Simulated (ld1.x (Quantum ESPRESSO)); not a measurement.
# Pseudopotential generation for molybdenum: PAW, LDA (PZ)

Do these settings give a usable potential? It is generated, then checked for transferability, scattering, ghosts and hardness.

The numbers are computed with ld1.x (Quantum ESPRESSO) 7.5 (LDA (PZ), scalar-relativistic, spin-unpolarised reference atom).

**1. Starting point**

Typed settings, in words:

* element: molybdenum (Mo, Z = 42)
* type: PAW
* frozen core: [Ar] 3d10
* valence charge: 14
* reference configuration: 4s2 4p6 4d4 5s0 5p0 (charge +2)
* partial waves: 4s (bound): rcut 1.65, rcutus 2.10 bohr; 5s (bound, empty): rcut 1.65, rcutus 2.10 bohr; 4p (bound): rcut 1.65, rcutus 2.10 bohr; 5p (bound, empty): rcut 1.65, rcutus 2.10 bohr; 4d (bound): rcut 1.50, rcutus 1.90 bohr; 4d channel at -0.4 Ry: rcut 1.50, rcutus 1.90 bohr
* local potential: all-electron potential smoothed inside 1.65 bohr (lloc = -1)
* core correction: a·sin(br)/r model core inside 2.00 bohr
* augmentation charge: PSQ, inside the norm-conserving radii

**2. Generating the potential**

The input, Mo.in:

```
 &input
   title='Mo', zed=42., rel=1, dft='PZ', iswitch=3,
   config='[Kr] 4d4 5s0 5p0',
   nld=3, rlderiv=2.30, eminld=-8.0, emaxld=5.0, deld=0.04
 /
 &inputp
   pseudotype=3, lpaw=.true., tm=.true., lloc=-1, rcloc=1.65,
   nlcc=.true., rcore=2.00,
   which_augfun='PSQ', rmatch_augfun_nc=.true.,
   file_pseudopw='Mo.UPF', file_wfcaegen='ae.wfc', file_wfcncgen='nc.wfc', file_beta='beta', file_chi='chi', file_wfcusgen='us.wfc'
 /
6
4S  1  0   2.00   0.00  1.65  2.10  0.0
5S  2  0   0.00   0.00  1.65  2.10  0.0
4P  2  1   6.00   0.00  1.65  2.10  0.0
5P  3  1   0.00   0.00  1.65  2.10  0.0
4D  3  2   4.00   0.00  1.50  1.90  0.0
4D  3  2   0.00  -0.40  1.50  1.90  0.0
 &test
   configts(1)='4s2 4p6 4d4 5s0 5p0'
 /
```

The run is started by

```sh
ld1.x < Mo.in > Mo.out
```

The output, Mo.out (without the banner and most projector matrices):

```text
     Program LD1 v.7.5
     --------------------------- All-electron run ----------------------------

     Mo
     scalar relativistic calculation

     atomic number is 42.00
     dft =PZ   lsd =0 sic =0 latt =0  beta=0.20 tr2=1.0E-14
     Exchange-correlation= PZ
                           (   1   1   0   0   0   0   0)
     mesh =1229 r(mesh) = 100.71859 a.u. xmin = -7.00 dx = 0.01250
     1 Ry =  13.60569312 eV, c = 137.03599908

     n l     nl                  e(Ry)          e(Ha)          e(eV)
     1 0     1S 1( 2.00)     -1456.2951      -728.1475    -19813.9039
     2 0     2S 1( 2.00)      -206.9123      -103.4562     -2815.1853
     2 1     2P 1( 6.00)      -185.2607       -92.6303     -2520.5996
     3 0     3S 1( 2.00)       -36.3163       -18.1581      -494.1081
     3 1     3P 1( 6.00)       -29.2215       -14.6107      -397.5786
     4 0     4S 1( 2.00)        -6.0909        -3.0454       -82.8705
     4 1     4P 1( 6.00)        -4.1817        -2.0909       -56.8953
     3 2     3D 1(10.00)       -17.6395        -8.8197      -239.9971
     4 2     4D 1( 4.00)        -1.5477        -0.7739       -21.0578
     5 0     5S 1( 0.00)        -1.3234        -0.6617       -18.0056
     5 1     5P 1( 0.00)        -0.9426        -0.4713       -12.8248

     final scf error:  8.1E-15 reached in  25 iterations

     Etot =   -8087.153415 Ry,   -4043.576708 Ha, -110031.327610 eV

     Ekin =    8336.244904 Ry,    4168.122452 Ha,  113420.389968 eV
     Encl =  -19444.682017 Ry,   -9722.341008 Ha, -264558.376392 eV
     Eh   =    3258.670296 Ry,    1629.335148 Ha,   44336.468033 eV
     Exc  =    -237.386599 Ry,    -118.693300 Ha,   -3229.809218 eV

     normalization and overlap integrals

     s(1S/1S) =  1.000000  <r> =   0.0352  <r2> =    0.0017  r(max) =   0.0229
     s(2S/2S) =  1.000000  <r> =   0.1539  <r2> =    0.0279  r(max) =   0.1303
     s(2P/2P) =  1.000000  <r> =   0.1340  <r2> =    0.0219  r(max) =   0.1041
     s(3S/3S) =  1.000000  <r> =   0.4297  <r2> =    0.2116  r(max) =   0.3819
     s(3P/3P) =  1.000000  <r> =   0.4312  <r2> =    0.2164  r(max) =   0.3771
     s(4S/4S) =  1.000000  <r> =   1.1024  <r2> =    1.3784  r(max) =   0.9874
     s(4P/4P) =  1.000000  <r> =   1.2265  <r2> =    1.7245  r(max) =   1.0643
     s(3D/3D) =  1.000000  <r> =   0.4155  <r2> =    0.2077  r(max) =   0.3206
     s(4D/4D) =  1.000000  <r> =   1.7288  <r2> =    3.5636  r(max) =   1.3496
     s(5S/5S) =  1.000000  <r> =   2.8991  <r2> =    9.4311  r(max) =   2.5853
     s(5P/5P) =  1.000000  <r> =   3.4598  <r2> =   13.4707  r(max) =   3.0797

     ------------------------ End of All-electron run ------------------------

     --------------------- Generating PAW atomic setup --------------------

      Generating local potential from pseudized AE potential:
      Matching radius rcloc =   1.6500

      Local pseudo, rcloc= 1.669 Estimated cut-off energy=     8.52 Ry

      Computing core charge for nlcc:

       r > 2.01 : true rho core
       r < 2.01 : rho core = a sin(br)/r    a=   0.00  b=   1.47

      Integrated core pseudo-charge :   0.00
      Wfc-us  4S rcutus= 2.090  Estimated cut-off energy=    13.09 Ry
      Wfc-us  5S rcutus= 2.090  Estimated cut-off energy=    26.98 Ry
      Wfc-us  4P rcutus= 2.090  Estimated cut-off energy=    19.75 Ry
      Wfc-us  5P rcutus= 2.090  Estimated cut-off energy=    37.27 Ry
      Wfc-us  4D rcutus= 1.891  Estimated cut-off energy=    32.11 Ry
      Wfc-us  4D rcutus= 1.891  Estimated cut-off energy=    38.22 Ry

     Required augmentation: PSQ   radius:    2.100000

     Q pseudized with Bessel functions
     Expected ecutrho=     206.3582 due to l1=  2   l2=  2

     Estimated PAW energy = -352.912546 Ryd

     The PAW screened D coefficients
     3.10999     5.60278     0.00000     0.00000     0.00000     0.00000
     5.60278     4.85865     0.00000     0.00000     0.00000     0.00000
     0.00000     0.00000    -0.87662     1.51882     0.00000     0.00000
     0.00000     0.00000     1.51882     1.06906     0.00000     0.00000
     0.00000     0.00000     0.00000     0.00000    -0.31163    -0.20636
     0.00000     0.00000     0.00000     0.00000    -0.20636    -0.12658

     The PAW descreened D coefficients (US)
     2.18994     0.02233     0.00000     0.00000     0.00000     0.00000
     0.02233    -2.26431     0.00000     0.00000     0.00000     0.00000
     0.00000     0.00000     2.07571    -0.45540     0.00000     0.00000
     0.00000     0.00000    -0.45540    -3.47856     0.00000     0.00000
     0.00000     0.00000     0.00000     0.00000     1.61224     0.37307
     0.00000     0.00000     0.00000     0.00000     0.37307     0.46914

     ------------------- End of pseudopotential generation -------------------

     [... the all-electron block is printed once more ...]


     Computing logarithmic derivative in   2.29584
     Computing logarithmic derivative in   2.29584
     Computing the partial wave expansion
     R is outside the sphere for l=    0 j= 0.00
     R is outside the sphere for l=    0 j= 0.00
     R is outside the sphere for l=    1 j= 0.00
     R is outside the sphere for l=    1 j= 0.00
     R is outside the sphere for l=    2 j= 0.00
     R is outside the sphere for l=    2 j= 0.00

     ---------------------- Testing the pseudopotential ----------------------

     Mo
     scalar relativistic calculation

     atomic number is 42.00   valence charge is 14.00
     dft = SLA  PZ   NOGX NOGC   lsd =0 sic =0 latt =0  beta=0.20 tr2=1.0E-14
     mesh =1229 r(mesh) = 100.71859 xmin = -7.00 dx = 0.01250

     n l     nl             e AE (Ry)        e PS (Ry)    De AE-PS (Ry)
     1 0     4S   1( 2.00)       -6.09087       -6.09087        0.00000
     2 1     4P   1( 6.00)       -4.18173       -4.18173        0.00000
     3 2     4D   1( 4.00)       -1.54772       -1.54772        0.00000
     2 0     5S   1( 0.00)       -1.32339       -1.32339        0.00000
     3 1     5P   1( 0.00)       -0.94261       -0.94260       -0.00000

     eps = 3.0E-15  iter =  4

     Etot =   -8087.153415 Ry,   -4043.576708 Ha, -110031.327610 eV
     Etotps =  -352.912551 Ry,    -176.456276 Ha,   -4801.619870 eV

     Ekin =     192.311155 Ry,      96.155578 Ha,    2616.526564 eV
     Encl =    -403.457898 Ry,    -201.728949 Ha,   -5489.324352 eV
     Ehrt =      95.620789 Ry,      47.810395 Ha,    1300.987112 eV
     Ecxc =    -237.386597 Ry,    -118.693299 Ha,   -3229.809194 eV
     (Ecc =      -0.000080 Ry,      -0.000040 Ha,      -0.001083 eV)

     ---------------------- End of pseudopotential test ----------------------
```

It took 1.6 s on 1 thread, shared host. (Generation and the later configuration tests together.)

All-electron and pseudo partial waves u(r) = r·R(r), from the program's wave files:

```tsv
r (bohr)	4s AE	4s PS	5s AE	5s PS
0.105	0.3881	0.1918	0.1437	0.2509
0.210	-0.2161	0.3761	-0.0833	0.4827
0.315	-0.6014	0.5461	-0.2200	0.6779
0.420	-0.4004	0.6954	-0.1316	0.8231
0.525	0.0521	0.8191	0.0471	0.9095
0.630	0.4982	0.9138	0.2110	0.9342
0.735	0.8281	0.9772	0.3146	0.8995
0.840	1.0227	1.0093	0.3505	0.8131
0.945	1.1010	1.0111	0.3282	0.6857
1.050	1.0947	0.9857	0.2635	0.5309
1.155	1.0331	0.9369	0.1715	0.3622
1.260	0.9406	0.8696	0.0652	0.1924
1.365	0.8342	0.7892	-0.0457	0.0314
1.470	0.7255	0.7012	-0.1543	-0.1133
1.575	0.6215	0.6108	-0.2560	-0.2382
1.680	0.5261	0.5228	-0.3479	-0.3427
1.785	0.4411	0.4407	-0.4286	-0.4283
1.890	0.3669	0.3671	-0.4975	-0.4980
1.995	0.3033	0.3033	-0.5544	-0.5545
2.100	0.2493	0.2493	-0.6000	-0.6000
2.205	0.2040	0.2040	-0.6349	-0.6349
2.310	0.1662	0.1662	-0.6601	-0.6601
2.415	0.1350	0.1350	-0.6762	-0.6762
2.520	0.1093	0.1093	-0.6847	-0.6847
2.625	0.0882	0.0882	-0.6861	-0.6861
2.730	0.0711	0.0711	-0.6817	-0.6817
```

**3. Transferability test**

The input, Mo.test.in:

```
 &input
   title='Mo', zed=42., rel=1, dft='PZ', iswitch=2,
   config='[Kr] 4d4 5s0 5p0'
 /
 &test
   file_pseudo='Mo.UPF', nconf=10,
   configts(1)='4s2 4p6 4d4 5s0 5p0',
   configts(2)='4s2 4p6 4d5 5s1 5p0',
   configts(3)='4s2 4p6 4d5 5s0 5p0',
   configts(4)='4s2 4p6 4d3 5s0 5p0',
   configts(5)='4s2 4p6 4d2 5s0 5p0',
   configts(6)='4s2 4p6 4d6 5s0 5p0',
   configts(7)='4s2 4p6 4d4 5s2 5p0',
   configts(8)='4s2 4p5 4d5 5s1 5p0',
   configts(9)='4s2 4p6 4d4 5s0 5p0', lsdts(9)=1,
   configts(10)='4s2 4p6 4d5 5s1 5p0', lsdts(10)=1
 /
```

The run is started by

```sh
ld1.x < Mo.test.in > Mo.test.out
```

Mo.test.out, the pseudopotential blocks:

```text
     ---------------------- Testing the pseudopotential ----------------------

     Mo
     scalar relativistic calculation

     atomic number is 42.00   valence charge is 14.00
     dft =SLA  PZ   NOGX NOGC   lsd =0 sic =0 latt =0  beta=0.20 tr2=1.0E-14
     mesh =1229 r(mesh) = 100.71859 xmin = -7.00 dx = 0.01250

     n l     nl             e AE (Ry)        e PS (Ry)    De AE-PS (Ry)
     1 0     4S   1( 2.00)       -6.09087       -6.09087        0.00000
     2 1     4P   1( 6.00)       -4.18173       -4.18173        0.00000
     3 2     4D   1( 4.00)       -1.54772       -1.54772        0.00000
     2 0     5S   1( 0.00)       -1.32339       -1.32339        0.00000
     3 1     5P   1( 0.00)       -0.94261       -0.94260       -0.00000

     eps = 2.2E-15  iter =  4

     Etot =   -8087.153415 Ry,   -4043.576708 Ha, -110031.327610 eV
     Etotps =  -352.912551 Ry,    -176.456276 Ha,   -4801.619870 eV

     Ekin =     192.311156 Ry,      96.155578 Ha,    2616.526566 eV
     Encl =    -403.457898 Ry,    -201.728949 Ha,   -5489.324354 eV
     Ehrt =      95.620789 Ry,      47.810395 Ha,    1300.987112 eV
     Ecxc =    -237.386597 Ry,    -118.693299 Ha,   -3229.809194 eV
     (Ecc =      -0.000080 Ry,      -0.000040 Ha,      -0.001083 eV)

     ---------------------- End of pseudopotential test ----------------------

     ---------------------- Testing the pseudopotential ----------------------

     Mo
     [...]
     n l     nl             e AE (Ry)        e PS (Ry)    De AE-PS (Ry)
     1 0     4S   1( 2.00)       -4.73503       -4.73704        0.00201
     2 1     4P   1( 6.00)       -2.83621       -2.83763        0.00142
     3 2     4D   1( 5.00)       -0.28925       -0.28957        0.00031
     2 0     5S   1( 1.00)       -0.31821       -0.31804       -0.00017
     3 1     5P   1( 0.00)       -0.08560       -0.08562        0.00002

     eps = 3.6E-15  iter = 16

     Etot =   -8088.835692 Ry,   -4044.417846 Ha, -110054.216145 eV
     Etotps =  -354.595169 Ry,    -177.297584 Ha,   -4824.513046 eV
     dEtot_ae =      -1.682276 Ry
     dEtot_ps =      -1.682617 Ry,   Delta E=       0.000341 Ry

     [...]
     ---------------------- End of pseudopotential test ----------------------

     ---------------------- Testing the pseudopotential ----------------------

     Mo
     [...]
     n l     nl             e AE (Ry)        e PS (Ry)    De AE-PS (Ry)
     1 0     4S   1( 2.00)       -5.23795       -5.24111        0.00316
     2 1     4P   1( 6.00)       -3.34127       -3.34368        0.00240
     3 2     4D   1( 5.00)       -0.78364       -0.78422        0.00058
     2 0     5S   1( 0.00)       -0.74605       -0.74587       -0.00018
     3 1     5P   1( 0.00)       -0.44623       -0.44622       -0.00001

     eps = 9.3E-15  iter = 15

     Etot =   -8088.307543 Ry,   -4044.153771 Ha, -110047.030311 eV
     Etotps =  -354.067098 Ry,    -177.033549 Ha,   -4817.328276 eV
     dEtot_ae =      -1.154127 Ry
     dEtot_ps =      -1.154547 Ry,   Delta E=       0.000419 Ry

     [...]
     ---------------------- End of pseudopotential test ----------------------

     ---------------------- Testing the pseudopotential ----------------------

     Mo
     [...]
     n l     nl             e AE (Ry)        e PS (Ry)    De AE-PS (Ry)
     1 0     4S   1( 2.00)       -7.08345       -7.07514       -0.00832  !
     2 1     4P   1( 6.00)       -5.15483       -5.14815       -0.00668  !
     3 2     4D   1( 3.00)       -2.43358       -2.43031       -0.00327
     2 0     5S   1( 0.00)       -1.97954       -1.97895       -0.00059
     3 1     5P   1( 0.00)       -1.52382       -1.52352       -0.00030

     eps = 4.2E-15  iter = 14

     Etot =   -8085.171789 Ry,   -4042.585894 Ha, -110004.366206 eV
     Etotps =  -350.932209 Ry,    -175.466104 Ha,   -4774.675936 eV
     dEtot_ae =       1.981627 Ry
     dEtot_ps =       1.980343 Ry,   Delta E=       0.001284 Ry

     [...]
     ---------------------- End of pseudopotential test ----------------------
```

6 tests gave no usable energy difference (4s2 4p6 4d2 5s0 5p0; 4s2 4p6 4d6 5s0 5p0; 4s2 4p6 4d4 5s2 5p0; 4s2 4p5 4d5 5s1 5p0); the test run stopped with "negative rho".

Excitation and ionisation energies from 4s2 4p6 4d4 5s0 5p0, with the error of the potential.

```tsv
valence configuration	charge	ΔE all-electron (eV)	error AE − PS (meV)
4s2 4p6 4d5 5s1 5p0	0	-22.889	+4.6
4s2 4p6 4d5 5s0 5p0	+1	-15.703	+5.7
4s2 4p6 4d3 5s0 5p0	+3	26.961	+17
```

**4. Logarithmic derivatives**

Taken from the files of the generation run. The phase is arctan(r·u′/u) with u = r·R, unwrapped, with energies in Ry. A pole is an energy at which the radial function vanishes at the test radius. The pseudo phase is shifted by a multiple of π to meet the all-electron one at the reference energy. Levels narrower than the energy grid can be missing from the poles. Left out: p, where the overlap operator is not positive , so their phases aren't trusted. The last column is the largest difference on the grid between −1 and +1 Ry.

| channel | radius (bohr) | reference (Ry) | poles AE | poles PS | window around the reference with phases within 0.05 rad (Ry) | largest difference near zero (rad) |
| --- | --- | --- | --- | --- | --- | --- |
| s | 2.30 | -1.32 | -5.97, 3.38 | -5.97, 3.53 | the whole range | 0.004 |
| d | 2.30 | -1.55 | -0.71 | -0.71 | below 2.7 | 0.000 |

Phases (rad) along the scan:

```tsv
E (Ry)	s AE	s PS	d AE	d PS
-8.00	1.368	1.368	1.400	1.400
-7.52	1.351	1.351	1.393	1.393
-7.04	1.321	1.321	1.385	1.385
-6.56	1.232	1.233	1.376	1.376
-6.08	-1.387	-1.387	1.365	1.365
-5.60	-1.711	-1.711	1.353	1.353
-5.12	-1.764	-1.763	1.337	1.337
-4.64	-1.797	-1.796	1.318	1.318
-4.16	-1.828	-1.828	1.292	1.292
-3.68	-1.863	-1.863	1.256	1.256
-3.20	-1.908	-1.907	1.198	1.198
-2.72	-1.969	-1.969	1.091	1.091
-2.24	-2.062	-2.061	0.806	0.805
-1.76	-2.219	-2.219	-0.379	-0.379
-1.28	-2.525	-2.525	-1.311	-1.311
-0.80	-3.133	-3.132	-1.545	-1.545
-0.32	-3.825	-3.822	-1.653	-1.653
0.16	-4.209	-4.206	-1.729	-1.729
0.64	-4.399	-4.396	-1.801	-1.801
1.12	-4.507	-4.503	-1.886	-1.886
1.60	-4.576	-4.572	-2.010	-2.012
2.08	-4.625	-4.621	-2.233	-2.241
2.56	-4.663	-4.657	-2.722	-2.756
3.04	-4.694	-4.687	-3.553	-3.616
3.52	-4.720	-4.712	-4.097	-4.144
4.00	-4.743	-4.734	-4.339	-4.375
4.48	-4.766	-4.754	-4.464	-4.497
4.96	-4.788	-4.774	-4.540	-4.574
```

**5. Cutoff and ghost test in a Bessel basis**

A separate test, outside the generator: the pseudo-atom's Hamiltonian at the reference potential is diagonalised in spherical Bessel functions j_l(qr) that vanish at 20 bohr, with q² up to the cutoff.

No cutoffs are read. The overlap operator is not positive in p (lowest eigenvalue -0.326), so the test is not defined there. The ghost test is not conclusive.

**6. What came out**

| quantity | value |
| --- | --- |
| cutoffs | not determined |
| bound ghosts | not determined |
| largest test error (AE − PS) | +17 meV, for 4s2 4p6 4d3 5s0 5p0 (6 tests unsolved) |
| largest phase difference near zero energy, channels read | 0.004 rad |
| lowest eigenvalue of the overlap (Bessel basis) | -0.326 (p) |
| density cutoff estimated by the generator | 206 Ry |

The overlap operator is not positive definite in p, so a plane-wave run would break down once the basis is large enough. The worst unpolarised test, 4s2 4p6 4d3 5s0 5p0, is off by 17 meV on 27.0 eV; by total energies transferability rates as good where solved. The test run broke off, so later configurations gave nothing; the verdict rests on few tests. No cutoffs are read. Ghosts could not be judged. Near zero energy the phases of the channels with partial waves that could be evaluated agree within 0.004 rad. All of this concerns the isolated atom, not yet a solid.
